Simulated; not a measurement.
# GaCl3 (GaCl3): geometry optimisation

Method: RKS B3LYP-D4/def2-SVP; program: unnamed code.

## Step 1: The system as given

4 atoms, charge 0, spin multiplicity 1.

Atoms are counted from 1 here; the program's logs count them from 0.

Bond lengths: Ga1–Cl2 2.089 Å, Ga1–Cl3 2.089 Å, Ga1–Cl4 2.090 Å. Angles: Cl2–Ga1–Cl3 120.0°, Cl2–Ga1–Cl4 120.0°, Cl3–Ga1–Cl4 120.0°.

As a file:

```xyz
4
Cl3Ga
Ga    0.0001    0.0002   -0.0001
Cl    2.0890   -0.0268    0.0126
Cl   -1.0214    1.8224   -0.0167
Cl   -1.0677   -1.7958    0.0041
```

## Step 2: Relaxation

Contents of input.yaml:

```yaml
crystal:
  periodic: [false, false, false]
  atoms:
    - { symbol: Ga, position_ang: [0.00011, 0.00023, -0.00011] }
    - { symbol: Cl, position_ang: [2.08898, -0.02677, 0.01264] }
    - { symbol: Cl, position_ang: [-1.02139, 1.82236, -0.01666] }
    - { symbol: Cl, position_ang: [-1.06769, -1.79583, 0.00413] }
basis:
  gaussian: { orbitals: def2-SVP }
hamiltonian:
  xc: { name: B3LYP }
  dispersion: d4
output:
  forces: true
relax:
  f_tol: 0.003
  max_steps: 120
```

Started as:

```
$ dft run input.yaml --threads 1 --pin off --max-ram 2560MiB --backend cpu --events-out ev --progress --plain --runs-dir out
```

What time and memory should one allow on 1 thread of Arm Neoverse V1, shared host?

About 13 s, with a peak of 0.2 GiB.
